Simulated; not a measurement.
# ZrGa: what a guessed cell relaxes into, part 2 of 3

Where does this trial cell of ZrGa go when cell and atoms are let free?

DFT PBE, scalar-relativistic, plane waves, PAW. Earlier steps stand in the parts before.

**3. Coarse relaxation**

Input file input.yaml:

```yaml
crystal:
  lattice:
    - [0.0, 2.75314585, 2.75314585]
    - [2.75314585, 0.0, 2.75314585]
    - [2.75314585, 2.75314585, 0.0]
  atoms:
    - { symbol: Zr, position: [0.0, 0.0, 0.0] }
    - { symbol: Ga, position: [0.25, 0.25, 0.25] }
basis:
  ecutwfc: 420
kpoints:
  mp_grid: { grid: [6, 6, 6] }
hamiltonian:
  xc: pbe
scf:
  occupations: { method: gaussian, width: 0.1 }
  lower_state_search: "off"
output:
  forces: true
  stress: true
  eigenvalues: true
relax:
  adjacent_minimum: "off"
  f_tol: 0.04
  max_steps: 70
  cell: { stress_tol: 0.4 }
```

Launch:

```console
$ dft run input.yaml --threads 1 --pin off --max-ram 2048MiB --backend cpu --events-out ev --progress --plain --runs-dir out
```

Output:

```text
Warning: RAYON_NUM_THREADS=1 ignored (pool sized by the plan → 1); use --threads N
Engine: dft, aarch64-unknown-linux-gnu
Pseudopotentials: kind: paw
Pseudopotential: Zr, paw, valence charge 12, recommended cutoff 420 eV (normal), Zr.paw
Pseudopotential: Ga, paw, valence charge 13, recommended cutoff 420 eV (normal), Ga.paw
Functional definition: PBE
  parameter kappa = 0.804
  parameter beta = 0.06672455060314922
  exchange = pbe_x(kappa = kappa, mu = beta*pi^2/3)
  correlation = pbe_c(beta = beta)
Crystal: 2 atoms, lattice volume = 41.737 Å³
Basis set: ecut = 420 eV, 869 PW (Γ), exchange–correlation on 54×54×54 points (8 copies of the dense FFT grid, shifted against one another)
Bands: 17, of which v1, the nominal top of the filled ones, is band 13 counted from 1 (12 counted from 0)
Symmetry: 24 space group operations
Space group: F-43m (ITA 216), of the structure as read, at distance tolerance 3.5e-5 Å
k-points: 16 of 216 (time reversal used)
Non-local potential: Zr, projectors of the file, l = 0: 3, l = 1: 2, l = 2: 2, l = 3: 2
Non-local potential: Ga, projectors of the file, l = 0: 2, l = 1: 2, l = 2: 3, l = 3: 1
PAW form: soft (Blöchl's): semilocal exchange-correlation on the pseudo side does not see the compensation charge
PAW one-centre angular grid: Zr, 590 points (default); XC on 64 Gauss nodes
PAW one-centre angular grid: Ga, 590 points (default); XC on 64 Gauss nodes
Initial density: superposition of atomic densities (neutral atoms: chi_scale 0, normalization atom), corrected by the library's trained network
Initial wavefunctions: pseudopotential atomic-orbital guess
Functional: x = pbe(κ = 0.804, μ = 0.2195149727645171), c = pbe(β = 0.06672455060314922)
SCF iter   1: F=—  HF=-7964.145138 eV  |F-HF|=—  |Δ(HF+E_count)|=         —  Δρ=4.33e-3  dr2=6.29e-3  ethr=1.77e-3  ⟨swp⟩=5.2  Hψ=1380  notcnv=0
preconditioner: auto → none  [insulator: Δε(μ)=0.179 eV  Ē_g=17.380 eV  σ=0.100 eV  W_gap=0.64  n_scr=14 (ndim 8)  ℏωp=27.6 eV  f_vac=0.000  D(μ)=1.06/eV (n_scr^D=8)  ε∞_Penn≈3.5]
SCF iter   2: F=—  HF=-7964.144882 eV  |F-HF|=—  |Δ(HF+E_count)|=   2.56e-4  Δρ=2.19e-3  dr2=8.54e-4  ethr=2.52e-5  ⟨swp⟩=1.4  Hψ=430  notcnv=0
SCF iter   3: F=—  HF=-7964.145164 eV  |F-HF|=—  |Δ(HF+E_count)|=   2.82e-4  Δρ=6.49e-4  dr2=1.42e-4  ethr=3.41e-6  ⟨swp⟩=2.1  Hψ=414  notcnv=0
SCF iter   4: F=—  HF=-7964.145096 eV  |F-HF|=—  |Δ(HF+E_count)|=   6.79e-5  Δρ=2.39e-4  dr2=1.29e-5  ethr=5.69e-7  ⟨swp⟩=2.0  Hψ=406  notcnv=0
SCF iter   5: F=—  HF=-7964.145102 eV  |F-HF|=—  |Δ(HF+E_count)|=   6.27e-6  Δρ=5.08e-5  dr2=9.85e-7  ethr=5.16e-8  ⟨swp⟩=2.0  Hψ=326  notcnv=0
SCF iter   6: F=-7964.145102 eV  HF=-7964.145102 eV  |F-HF|=1.36e-8  |Δ(HF+E_count)|=   5.92e-9  Δρ=1.04e-5  dr2=3.10e-8  ethr=4.00e-10  ⟨swp⟩=3.5  Hψ=1219  notcnv=0
SCF 1 converged in 6 iterations: F = -7964.145102 eV  dr2 = 3.10e-8
relax step   1: F+E_penalty+E_count = -7964.14510203 eV  Δ(F+E_penalty+E_count) = +0.000e0 eV  max|allowed force component| = 1.388e-16 eV/Å  Δτ_max = 0.0000 Å  P = +30.271 GPa  Ω = 41.737 Å³  (6 SCF iters, dr2 threshold 1.00e-7 eV, accepted)
Crystal: 2 atoms, lattice volume = 48.143 Å³
Basis set: ecut = 420 eV, 941 PW (Γ), exchange–correlation on 54×54×54 points (8 copies of the dense FFT grid, shifted against one another)
Initial density: handed on by an earlier stage of this run
Initial wavefunctions: those handed on with the density
iter 1 solved again at ethr=2.48e-4 eV; its pass at ethr=3.10e-3 eV (dr2=6.21e-2 eV) is discarded
SCF iter   1: F=—  HF=-7964.984150 eV  |F-HF|=—  |Δ(HF+E_count)|=         —  Δρ=1.05e-2  dr2=6.16e-2  ethr=2.48e-4  ⟨swp⟩=1.0  Hψ=1808  notcnv=0
preconditioner: auto → none  [insulator: Δε(μ)=0.279 eV  Ē_g=12.609 eV  σ=0.100 eV  W_gap=0.75  n_scr=14 (ndim 8)  ℏωp=22.1 eV  f_vac=0.000  D(μ)=1.25/eV (n_scr^D=8)  ε∞_Penn≈4.1]
SCF iter   2: F=—  HF=-7964.965884 eV  |F-HF|=—  |Δ(HF+E_count)|=   1.83e-2  Δρ=3.11e-3  dr2=6.77e-3  ethr=2.46e-4  ⟨swp⟩=2.5  Hψ=497  notcnv=0
SCF iter   3: F=—  HF=-7964.962055 eV  |F-HF|=—  |Δ(HF+E_count)|=   3.83e-3  Δρ=1.84e-3  dr2=1.11e-3  ethr=2.71e-5  ⟨swp⟩=2.0  Hψ=413  notcnv=0
SCF iter   4: F=—  HF=-7964.961763 eV  |F-HF|=—  |Δ(HF+E_count)|=   2.92e-4  Δρ=3.20e-4  dr2=5.06e-5  ethr=4.46e-6  ⟨swp⟩=3.0  Hψ=532  notcnv=0
SCF iter   5: F=—  HF=-7964.961761 eV  |F-HF|=—  |Δ(HF+E_count)|=   2.10e-6  Δρ=1.09e-4  dr2=3.18e-6  ethr=2.03e-7  ⟨swp⟩=2.0  Hψ=408  notcnv=0
SCF iter   6: F=—  HF=-7964.961766 eV  |F-HF|=—  |Δ(HF+E_count)|=   4.86e-6  Δρ=4.25e-5  dr2=5.23e-7  ethr=1.27e-8  ⟨swp⟩=2.0  Hψ=445  notcnv=0
SCF iter   7: F=-7964.961766 eV  HF=-7964.961766 eV  |F-HF|=2.70e-9  |Δ(HF+E_count)|=   5.46e-7  Δρ=8.16e-6  dr2=1.81e-8  ethr=8.00e-10  ⟨swp⟩=6.1  Hψ=1313  notcnv=0
SCF 2 converged in 7 iterations: F = -7964.961766 eV  dr2 = 1.81e-8
relax step   2: F+E_penalty+E_count = -7964.96176648 eV  Δ(F+E_penalty+E_count) = -8.167e-1 eV  max|allowed force component| = 8.674e-17 eV/Å  Δτ_max = 0.0000 Å  P = +12.450 GPa  Ω = 48.143 Å³  energy of the carried Pulay correction = -1.363e-3 eV  (7 SCF iters, dr2 threshold 2.00e-7 eV, accepted)
Crystal: 2 atoms, lattice volume = 53.904 Å³
Basis set: ecut = 420 eV, 1067 PW (Γ), exchange–correlation on 54×54×54 points (8 copies of the dense FFT grid, shifted against one another)
iter 1 solved again at ethr=1.23e-4 eV; its pass at ethr=3.10e-3 eV (dr2=3.08e-2 eV) is discarded
SCF iter   1: F=—  HF=-7965.240475 eV  |F-HF|=—  |Δ(HF+E_count)|=         —  Δρ=6.96e-3  dr2=2.93e-2  ethr=1.23e-4  ⟨swp⟩=1.2  Hψ=1789  notcnv=0
preconditioner: auto → none  [insulator: Δε(μ)=0.278 eV  Ē_g=12.016 eV  σ=0.100 eV  W_gap=0.83  n_scr=14 (ndim 8)  ℏωp=20.9 eV  f_vac=0.000  D(μ)=1.34/eV (n_scr^D=14)  ε∞_Penn≈4.0]
SCF iter   2: F=—  HF=-7965.232105 eV  |F-HF|=—  |Δ(HF+E_count)|=   8.37e-3  Δρ=2.25e-3  dr2=4.40e-3  ethr=1.17e-4  ⟨swp⟩=2.0  Hψ=480  notcnv=0
SCF iter   3: F=—  HF=-7965.230146 eV  |F-HF|=—  |Δ(HF+E_count)|=   1.96e-3  Δρ=1.30e-3  dr2=6.59e-4  ethr=1.76e-5  ⟨swp⟩=2.0  Hψ=411  notcnv=0
SCF iter   4: F=—  HF=-7965.229964 eV  |F-HF|=—  |Δ(HF+E_count)|=   1.83e-4  Δρ=2.27e-4  dr2=2.57e-5  ethr=2.63e-6  ⟨swp⟩=3.0  Hψ=485  notcnv=0
SCF iter   5: F=—  HF=-7965.229962 eV  |F-HF|=—  |Δ(HF+E_count)|=   1.21e-6  Δρ=9.27e-5  dr2=3.82e-6  ethr=1.03e-7  ⟨swp⟩=2.1  Hψ=459  notcnv=0
SCF iter   6: F=—  HF=-7965.229962 eV  |F-HF|=—  |Δ(HF+E_count)|=   8.18e-7  Δρ=2.53e-5  dr2=2.05e-7  ethr=1.53e-8  ⟨swp⟩=2.4  Hψ=472  notcnv=0
SCF iter   7: F=-7965.229962 eV  HF=-7965.229962 eV  |F-HF|=7.46e-9  |Δ(HF+E_count)|=   1.54e-7  Δρ=6.47e-6  dr2=9.25e-9  ethr=8.00e-10  ⟨swp⟩=5.8  Hψ=1320  notcnv=0
SCF 3 converged in 7 iterations: F = -7965.229962 eV  dr2 = 9.25e-9
relax step   3: F+E_penalty+E_count = -7965.22996171 eV  Δ(F+E_penalty+E_count) = -2.682e-1 eV  max|allowed force component| = 8.356e-17 eV/Å  Δτ_max = 0.0000 Å  P = +3.265 GPa  Ω = 53.904 Å³  energy of the carried Pulay correction = -2.434e-3 eV  (7 SCF iters, dr2 threshold 2.00e-7 eV, accepted)
Crystal: 2 atoms, lattice volume = 56.297 Å³
iter 1 solved again at ethr=1.28e-5 eV; its pass at ethr=3.10e-3 eV (dr2=3.21e-3 eV) is discarded
SCF iter   1: F=—  HF=-7965.258346 eV  |F-HF|=—  |Δ(HF+E_count)|=         —  Δρ=2.39e-3  dr2=3.30e-3  ethr=1.28e-5  ⟨swp⟩=1.2  Hψ=1815  notcnv=0
preconditioner: auto → none  [insulator: Δε(μ)=0.256 eV  Ē_g=11.688 eV  σ=0.100 eV  W_gap=0.83  n_scr=14 (ndim 8)  ℏωp=20.4 eV  f_vac=0.000  D(μ)=1.35/eV (n_scr^D=14)  ε∞_Penn≈4.0]
SCF iter   2: F=—  HF=-7965.257490 eV  |F-HF|=—  |Δ(HF+E_count)|=   8.56e-4  Δρ=7.92e-4  dr2=5.51e-4  ethr=1.28e-5  ⟨swp⟩=2.0  Hψ=411  notcnv=0
SCF iter   3: F=—  HF=-7965.257253 eV  |F-HF|=—  |Δ(HF+E_count)|=   2.37e-4  Δρ=4.95e-4  dr2=1.01e-4  ethr=2.20e-6  ⟨swp⟩=2.0  Hψ=411  notcnv=0
SCF iter   4: F=—  HF=-7965.257228 eV  |F-HF|=—  |Δ(HF+E_count)|=   2.54e-5  Δρ=1.25e-4  dr2=8.41e-6  ethr=4.03e-7  ⟨swp⟩=3.0  Hψ=487  notcnv=0
SCF iter   5: F=—  HF=-7965.257226 eV  |F-HF|=—  |Δ(HF+E_count)|=   1.73e-6  Δρ=3.39e-5  dr2=4.29e-7  ethr=3.36e-8  ⟨swp⟩=2.0  Hψ=407  notcnv=0
SCF iter   6: F=-7965.257226 eV  HF=-7965.257226 eV  |F-HF|=1.94e-8  |Δ(HF+E_count)|=   2.02e-8  Δρ=1.03e-5  dr2=3.94e-8  ethr=8.00e-10  ⟨swp⟩=5.2  Hψ=1269  notcnv=0
SCF 4 converged in 6 iterations: F = -7965.257226 eV  dr2 = 3.94e-8
relax step   4: F+E_penalty+E_count = -7965.25722618 eV  Δ(F+E_penalty+E_count) = -2.726e-2 eV  max|allowed force component| = 1.457e-16 eV/Å  Δτ_max = 0.0000 Å  P = +0.519 GPa  Ω = 56.297 Å³  energy of the carried Pulay correction = -2.843e-3 eV  (6 SCF iters, dr2 threshold 2.00e-7 eV, accepted)
Crystal: 2 atoms, lattice volume = 56.800 Å³
iter 1 solved again at ethr=1.06e-6 eV; its pass at ethr=3.10e-3 eV (dr2=2.64e-4 eV) is discarded
SCF iter   1: F=—  HF=-7965.257984 eV  |F-HF|=—  |Δ(HF+E_count)|=         —  Δρ=4.54e-4  dr2=1.17e-4  ethr=1.06e-6  ⟨swp⟩=2.0  Hψ=1592  notcnv=0
preconditioner: auto → none  [insulator: Δε(μ)=0.252 eV  Ē_g=11.595 eV  σ=0.100 eV  W_gap=0.82  n_scr=14 (ndim 8)  ℏωp=20.3 eV  f_vac=0.000  D(μ)=1.36/eV (n_scr^D=14)  ε∞_Penn≈4.1]
SCF iter   2: F=—  HF=-7965.257957 eV  |F-HF|=—  |Δ(HF+E_count)|=   2.68e-5  Δρ=1.61e-4  dr2=1.99e-5  ethr=4.69e-7  ⟨swp⟩=2.0  Hψ=411  notcnv=0
SCF iter   3: F=—  HF=-7965.257949 eV  |F-HF|=—  |Δ(HF+E_count)|=   7.81e-6  Δρ=1.00e-4  dr2=4.48e-6  ethr=7.95e-8  ⟨swp⟩=2.0  Hψ=411  notcnv=0
SCF iter   4: F=—  HF=-7965.257949 eV  |F-HF|=—  |Δ(HF+E_count)|=   9.50e-7  Δρ=3.72e-5  dr2=7.82e-7  ethr=1.79e-8  ⟨swp⟩=2.2  Hψ=445  notcnv=0
SCF iter   5: F=-7965.257948 eV  HF=-7965.257948 eV  |F-HF|=1.94e-8  |Δ(HF+E_count)|=   2.14e-7  Δρ=1.07e-5  dr2=4.44e-8  ethr=8.00e-10  ⟨swp⟩=5.8  Hψ=1228  notcnv=0
SCF 5 converged in 5 iterations: F = -7965.257948 eV  dr2 = 4.44e-8
relax step   5: F+E_penalty+E_count = -7965.25794830 eV  Δ(F+E_penalty+E_count) = -7.221e-4 eV  max|allowed force component| = 1.584e-16 eV/Å  Δτ_max = 0.0000 Å  P = -0.003 GPa  Ω = 56.800 Å³  energy of the carried Pulay correction = -2.926e-3 eV  (5 SCF iters, dr2 threshold 2.00e-7 eV, accepted)
Basis set: ecut = 420 eV, 1067 PW (Γ), exchange–correlation on 60×60×60 points (8 copies of the dense FFT grid, shifted against one another)
Initial wavefunctions: pseudopotential atomic-orbital guess (no wavefunctions were taken with the density)
iter 1 solved again at ethr=4.69e-7 eV; its pass at ethr=3.10e-3 eV (dr2=1.17e-4 eV) is discarded
SCF iter   1: F=—  HF=-7965.247032 eV  |F-HF|=—  |Δ(HF+E_count)|=         —  Δρ=2.52e-3  dr2=1.29e-4  ethr=4.69e-7  ⟨swp⟩=2.8  Hψ=1819  notcnv=0
preconditioner: auto → none  [insulator: Δε(μ)=0.248 eV  Ē_g=11.582 eV  σ=0.100 eV  W_gap=0.82  n_scr=14 (ndim 8)  ℏωp=20.3 eV  f_vac=0.000  D(μ)=1.36/eV (n_scr^D=14)  ε∞_Penn≈4.1]
SCF iter   2: F=—  HF=-7965.264261 eV  |F-HF|=—  |Δ(HF+E_count)|=   1.72e-2  Δρ=1.35e-3  dr2=1.08e-4  ethr=4.69e-7  ⟨swp⟩=2.0  Hψ=413  notcnv=0
SCF iter   3: F=—  HF=-7965.268500 eV  |F-HF|=—  |Δ(HF+E_count)|=   4.24e-3  Δρ=6.13e-4  dr2=9.21e-6  ethr=4.32e-7  ⟨swp⟩=2.0  Hψ=384  notcnv=0
SCF iter   4: F=—  HF=-7965.269791 eV  |F-HF|=—  |Δ(HF+E_count)|=   1.29e-3  Δρ=8.57e-5  dr2=5.43e-6  ethr=3.69e-8  ⟨swp⟩=2.0  Hψ=459  notcnv=0
SCF iter   5: F=—  HF=-7965.269794 eV  |F-HF|=—  |Δ(HF+E_count)|=   2.64e-6  Δρ=3.27e-5  dr2=1.28e-7  ethr=2.17e-8  ⟨swp⟩=3.0  Hψ=474  notcnv=0
SCF iter   6: F=—  HF=-7965.269797 eV  |F-HF|=—  |Δ(HF+E_count)|=   2.97e-6  Δρ=1.44e-5  dr2=1.11e-8  ethr=5.11e-10  ⟨swp⟩=2.3  Hψ=387  notcnv=0
SCF iter   7: F=-7965.269797 eV  HF=-7965.269797 eV  |F-HF|=1.15e-10  |Δ(HF+E_count)|=   6.44e-7  Δρ=1.09e-6  dr2=1.12e-9  ethr=5.12e-12  ⟨swp⟩=2.1  Hψ=1009  notcnv=0
SCF 6 converged in 7 iterations: F = -7965.269797 eV  dr2 = 1.12e-9
relax step   6: F+E_penalty+E_count = -7965.26979740 eV  Δ(F+E_penalty+E_count) = -1.185e-2 eV  max|allowed force component| = 1.342e-16 eV/Å  Δτ_max = 0.0000 Å  P = +0.414 GPa  Ω = 56.800 Å³  stress off target by 4.14e-1 GPa  SCF on the basis re-selected at this cell (its energy is not comparable with the rows above)  (7 SCF iters)
basis re-selected at this cell: Δ(F+E_penalty+E_count) = -1.185e-2 eV, ΔP = +0.417 GPa vs the last step (what re-selecting the basis moved, of the pressure what is left beyond the Pulay correction that the steps carried, after the strain that the cell walked since its last selection, with what the two solves' SCF thresholds leave and, on support functions, any second-order correction that the steps lacked; it is no measure of the basis error at this ecutwfc). The dense FFT grid was sized anew with the basis: this SCF ran on 30×30×30 points, the steps before it on 27×27×27, so part of this shift can come from that change (see relax.cell in the input reference). This SCF's stress stands 4.14e-1 GPa from its target on what of the cell is left free (relax.cell.stress_tol is 4.00e-1 GPa) and its largest allowed force component is 1.34e-16 eV/Å (relax.f_tol is 4.00e-2 eV/Å): not within both, so this SCF does not close the relaxation
Crystal: 2 atoms, lattice volume = 57.204 Å³
Basis set: ecut = 420 eV, 1139 PW (Γ), exchange–correlation on 60×60×60 points (8 copies of the dense FFT grid, shifted against one another)
iter 1 solved again at ethr=2.87e-7 eV; its pass at ethr=3.10e-3 eV (dr2=7.17e-5 eV) is discarded
SCF iter   1: F=—  HF=-7965.270353 eV  |F-HF|=—  |Δ(HF+E_count)|=         —  Δρ=3.62e-4  dr2=7.56e-5  ethr=2.87e-7  ⟨swp⟩=2.0  Hψ=1461  notcnv=0
preconditioner: auto → none  [insulator: Δε(μ)=0.248 eV  Ē_g=11.555 eV  σ=0.100 eV  W_gap=0.82  n_scr=14 (ndim 8)  ℏωp=20.2 eV  f_vac=0.000  D(μ)=1.36/eV (n_scr^D=14)  ε∞_Penn≈4.1]
SCF iter   2: F=—  HF=-7965.270335 eV  |F-HF|=—  |Δ(HF+E_count)|=   1.78e-5  Δρ=1.23e-4  dr2=1.45e-5  ethr=2.87e-7  ⟨swp⟩=2.0  Hψ=411  notcnv=0
SCF iter   3: F=—  HF=-7965.270329 eV  |F-HF|=—  |Δ(HF+E_count)|=   6.03e-6  Δρ=6.88e-5  dr2=2.02e-6  ethr=5.81e-8  ⟨swp⟩=2.0  Hψ=411  notcnv=0
SCF iter   4: F=-7965.270329 eV  HF=-7965.270329 eV  |F-HF|=1.07e-8  |Δ(HF+E_count)|=   4.34e-7  Δρ=1.26e-5  dr2=6.56e-8  ethr=8.00e-10  ⟨swp⟩=3.0  Hψ=1031  notcnv=0
SCF 7 converged in 4 iterations: F = -7965.270329 eV  dr2 = 6.56e-8
relax step   7: F+E_penalty+E_count = -7965.27032891 eV  Δ(F+E_penalty+E_count) = -5.315e-4 eV  max|allowed force component| = 1.284e-16 eV/Å  Δτ_max = 0.0000 Å  P = +0.048 GPa  Ω = 57.204 Å³  energy of the carried Pulay correction = -4.870e-5 eV  (4 SCF iters, dr2 threshold 2.00e-7 eV, accepted)
iter 1 solved again at ethr=2.58e-8 eV; its pass at ethr=3.10e-3 eV (dr2=6.45e-6 eV) is discarded
SCF iter   1: F=—  HF=-7965.270151 eV  |F-HF|=—  |Δ(HF+E_count)|=         —  Δρ=1.70e-4  dr2=4.08e-7  ethr=2.58e-8  ⟨swp⟩=3.0  Hψ=2029  notcnv=0
preconditioner: auto → none  [insulator: Δε(μ)=0.248 eV  Ē_g=11.543 eV  σ=0.100 eV  W_gap=0.82  n_scr=14 (ndim 8)  ℏωp=20.2 eV  f_vac=0.000  D(μ)=1.36/eV (n_scr^D=14)  ε∞_Penn≈4.1]
SCF iter   2: F=—  HF=-7965.270319 eV  |F-HF|=—  |Δ(HF+E_count)|=   1.68e-4  Δρ=8.50e-5  dr2=1.07e-7  ethr=1.63e-9  ⟨swp⟩=2.0  Hψ=300  notcnv=0
SCF iter   3: F=—  HF=-7965.270375 eV  |F-HF|=—  |Δ(HF+E_count)|=   5.54e-5  Δρ=5.23e-6  dr2=1.33e-8  ethr=4.28e-10  ⟨swp⟩=3.0  Hψ=423  notcnv=0
SCF iter   4: F=—  HF=-7965.270375 eV  |F-HF|=—  |Δ(HF+E_count)|=   1.17e-7  Δρ=1.88e-6  dr2=1.78e-9  ethr=5.32e-11  ⟨swp⟩=2.0  Hψ=411  notcnv=0
SCF iter   5: F=-7965.270375 eV  HF=-7965.270375 eV  |F-HF|=1.64e-9  |Δ(HF+E_count)|=   1.02e-9  Δρ=6.89e-7  dr2=6.04e-11  ethr=5.12e-12  ⟨swp⟩=4.0  Hψ=810  notcnv=0
SCF 8 converged in 5 iterations: F = -7965.270375 eV  dr2 = 6.04e-11
relax step   8: F+E_penalty+E_count = -7965.27037470 eV  Δ(F+E_penalty+E_count) = -4.580e-5 eV  max|allowed force component| = 1.388e-16 eV/Å  Δτ_max = 0.0000 Å  P = +0.047 GPa  Ω = 57.204 Å³  stress off target by 4.70e-2 GPa  SCF on the basis re-selected at this cell (its energy is not comparable with the rows above)  (5 SCF iters)
basis re-selected at this cell: Δ(F+E_penalty+E_count) = -4.580e-5 eV, ΔP = -0.001 GPa vs the last step (what re-selecting the basis moved, of the pressure what is left beyond the Pulay correction that the steps carried, after the strain that the cell walked since its last selection, with what the two solves' SCF thresholds leave and, on support functions, any second-order correction that the steps lacked; it is no measure of the basis error at this ecutwfc). This SCF's stress stands 4.70e-2 GPa from its target on what of the cell is left free (relax.cell.stress_tol is 4.00e-1 GPa) and its largest allowed force component is 1.39e-16 eV/Å (relax.f_tol is 4.00e-2 eV/Å): within both
SCF converged after 5 iterations
Free energy (F): -7965.270375 eV
Harris-Foulkes:  -7965.270375 eV  (|F-HF|=1.64e-9)
Internal energy: -7965.263562 eV  (E = F + TS)
E sigma→0 (E₀):  -7965.266968 eV
Entropy (-TS):   -0.006813 eV (-3.406 meV/atom)
Fermi energy:    7.486328 eV
--- Per-component energies (eV) ---
  E_band       = -231.529441
  E_kinetic    = 445.904471
  E_local      = -3073.064238  (includes V_loc(G=0)·N_el)
  E_nonlocal   = 500.437798
  E_hartree    = 1311.238005
  E_xc         = -229.937374
  E_vxc        = -247.505211  (∫ρ·V_xc dr)
  E_paw        = -4936.052347  (= ΣΔE_a)
  E_vpaw       = -479.778407  (= ΣTr[D̂ρ^β])
  E_aug_tail   = -0.000068  (compensation charges beyond the density's cutoff)
  E_ewald      = -1983.789809
  E_smearing   = -0.006813  (= −TS)
  E_closure    = -0.000000  (closes the sum)
  Σ components = -7965.270375   (vs F -7965.270375, Δ=0.00e0)
--- Forces (eV/Å), atoms counted from 1 ---
  atom   1  Zr     0.00000000    -0.00000000    -0.00000000
  atom   2  Ga    -0.00000000     0.00000000     0.00000000
  max |Σ_I F_I| component: 2.41e-16 eV/Å
--- Stress (GPa, compression-positive) ---
        0.046957      -0.000000      -0.000000
       -0.000000       0.046957      -0.000000
       -0.000000      -0.000000       0.046957
  P = ⅓ Tr σ = 0.0470 GPa (0.470 kbar)
--- Band table (eV; the first three rows and the last of 16) ---
  k-point 0: bands = ["-41.6725", "-19.6950", "-19.6950", "-19.6950", "-6.5845", "-6.5845", "-6.5845", "-6.5766", "-6.5766", "0.4225", "6.6591", "6.6591", "6.6591", "8.9736", "8.9736", "12.1527", "15.1447"]
  k-point 1: bands = ["-41.6719", "-19.7065", "-19.6965", "-19.6965", "-6.5906", "-6.5890", "-6.5890", "-6.5726", "-6.5726", "0.7130", "6.2887", "6.7937", "6.7937", "8.8908", "8.8908", "12.6524", "13.6393"]
  k-point 2: bands = ["-41.6706", "-19.7295", "-19.6997", "-19.6997", "-6.6032", "-6.5920", "-6.5920", "-6.5705", "-6.5705", "1.3878", "5.7709", "6.9712", "6.9712", "9.0310", "9.0310", "10.7451", "13.5361"]
  k-point 15: bands = ["-41.6692", "-19.7340", "-19.7176", "-19.7108", "-6.6107", "-6.6006", "-6.6000", "-6.5697", "-6.5650", "2.2983", "5.6347", "7.2080", "7.6353", "8.3404", "9.2336", "9.6956", "10.4552"]
--- Relaxed structure (6 steps of the walk, 6 accepted, 2 SCFs on fresh bases) ---
  F+E_penalty+E_count = -7965.27037470 eV   max|allowed force component| = 1.388e-16 eV/Å   (the final SCF, on the basis selected at the relaxed cell)
  cell:  # Å, volume = 57.2036 Å³
    - [4.423443533405006e-33, 3.058190778910614, 3.058190778910614]
    - [3.058190778910614, -5.5411227806450834e-33, 3.058190778910614]
    - [3.058190778910614, 3.058190778910614, -7.3553346424428454e-34]
  atoms:
    - { symbol: Zr, position: [1.0835551036189426e-33, -1.2176332065549786e-33, -8.81709263872845e-35] }
    - { symbol: Ga, position: [0.25, 0.25, 0.25] }
```

It took 23 s on 1 thread of Arm Neoverse N1, shared host; peak memory 0.32 GiB.

Step by step:

```
step  E - E(step 1) (eV/cell)  largest force component (eV/Å)  pressure (GPa)  volume (Å³)
   1                   0.0000                          0.0000           30.27        41.74
   2                  -0.8167                          0.0000           12.45        48.14
   3                  -1.0849                          0.0000            3.27        53.90
   4                  -1.1121                          0.0000            0.52        56.30
   5                  -1.1128                          0.0000            0.00        56.80
   6                  -1.1247                          0.0000            0.41        56.80
   7                  -1.1252                          0.0000            0.05        57.20
   8                  -1.1253                          0.0000            0.05        57.20
```

Step 1 is the start. Steps 6, 8 each repeat the geometry before them on a plane-wave basis chosen anew, so the energy can jump there without any move.

Lengths and angles in the start's conventional setting:

|  | before | after | change |
| --- | --- | --- | --- |
| a (Å) | 5.506 | 6.116 | +11.1 % |
| b (Å) | 5.506 | 6.116 | +11.1 % |
| c (Å) | 5.506 | 6.116 | +11.1 % |
| volume (Å³/atom) | 20.87 | 28.60 | +37.1 % |
| shortest distance (Å) | 2.384 | 2.648 | +11.1 % |
| space group (0.01 Å) | F-43m | F-43m | same |

Forces and stress were held to the start's 24 operations: a distortion of lower symmetry was not tested.

(Continued in part 3 of 3.)
